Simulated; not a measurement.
**ClSn (charge +1): ladder of basis sets, by script**

A script is to give a ladder of basis sets; the system is ClSn (charge +1).

All numbers are computed with an electronic-structure code, driven from Python. The levels of theory stand in the script.

### Step 1. The system

Bond lengths: Sn1–Cl2 2.420 Å.

The script holds or builds the structure itself.

### Step 2. Script

clsn.py reads:

```python
"""Basis-set convergence for ClSn(+)."""

from dataclasses import dataclass

import dft as az
from ase import Atoms


@dataclass(frozen=True)
class Options:
    functional: str = "hf"
    net_charge: int = 1


cfg = Options()


def main() -> None:
    atoms = Atoms(["Sn", "Cl"], positions=[
        (0.0, 0.0, 0.0),
        (0.0, 0.0, 2.42),
    ])
    clsn = az.Crystal.molecule_from_ase(atoms)

    calculation = clsn.calculation()
    calculation = calculation.functional(cfg.functional)
    calculation = calculation.charge(cfg.net_charge)

    energies = {}
    for basis in ["def2-SVP", "def2-SVPD", "def2-TZVP", "def2-TZVPP"]:
        report = calculation.basis(gaussian=basis).run().report
        size = report["n_frozen"] + report["n_occupied"][0] + report["n_virtual"][0]
        energies[basis] = (report["reference_energy_ev"] / 27.211386246, report["free_energy_ev"] / 27.211386246)
        print(f"{basis:14s} {size:4d} orbitals  reference {energies[basis][0]:14.6f} Ha  total {energies[basis][1]:14.6f} Ha")

    last = energies["def2-TZVPP"][1]
    for basis, (_, total) in energies.items():
        print(f"{basis:14s} lies {27.211386 * (total - last):9.4f} eV above def2-TZVPP")


if __name__ == "__main__":
    main()
```

### Step 3. The calls as engine input

The package turns the script's settings into the engine's input (first run):

```yaml
crystal:
  periodic: [false, false, false]
  atoms:
    - { symbol: Sn, position_ang: [0.0, 0.0, 0.0] }
    - { symbol: Cl, position_ang: [0.0, 0.0, 2.42] }
basis:
  gaussian:
    orbitals: def2-SVP
hamiltonian:
  xc: hf
total_charge: 1.0
```

### Step 4. The run

Launch:

```bash
> python clsn.py
```

Output:

```text
def2-SVP         44 orbitals  reference    -672.495463 Ha  total    -672.495463 Ha
def2-SVPD        59 orbitals  reference    -672.504477 Ha  total    -672.504477 Ha
def2-TZVP        87 orbitals  reference    -672.659687 Ha  total    -672.659687 Ha
def2-TZVPP       92 orbitals  reference    -672.659750 Ha  total    -672.659750 Ha
def2-SVP       lies    4.4705 eV above def2-TZVPP
def2-SVPD      lies    4.2252 eV above def2-TZVPP
def2-TZVP      lies    0.0017 eV above def2-TZVPP
def2-TZVPP     lies    0.0000 eV above def2-TZVPP
```

Run time: 2.2 s. Hardware: 1 thread of Arm Neoverse V2, shared host; peak memory 0.23 GiB.

### Step 5. What changed from run to run

The engine's inputs for the other runs:

Run 2, against run 1:

```diff
@@ -8 +8 @@
-    orbitals: def2-SVP
+    orbitals: def2-SVPD
```

Run 3, against run 1:

```diff
@@ -8 +8 @@
-    orbitals: def2-SVP
+    orbitals: def2-TZVP
```

Run 4, against run 1:

```diff
@@ -8 +8 @@
-    orbitals: def2-SVP
+    orbitals: def2-TZVPP
```

### Step 6. The runs side by side

The 4 runs, in the order started:

```
run       basis  energy (eV)  SCF cycles  CPU time (s)
  1    def2-SVP  -18299.5338          15          0.27
  2   def2-SVPD  -18299.7791          15          0.46
  3   def2-TZVP  -18304.0026          14          0.48
  4  def2-TZVPP  -18304.0043          14          0.54
```

### Step 7. Outcome

| quantity | value |
| --- | --- |
| runs compared | 4 |
| change of the total from set to set | -0.245, -4.223, -0.002 eV |

**Reading.** Against def2-SVP: def2-SVPD -9.0 mHa, def2-TZVP -164.2 mHa and def2-TZVPP -164.3 mHa. The last step alone is -0.06 mHa (these two sets differ little on atoms other than hydrogen). Reading the output:
- The drop along the ladder measures the basis error, and is no property of the molecule.
- The geometry is a force-field or estimated start, not a minimum of this method, and the last set is no limit. Much of the fall in a total is atomic energy, which cancels in bond and reaction energies.
- def2 sets replace the cores of elements past krypton by effective core potentials.
- The spin state was assumed, and another may lie lower.
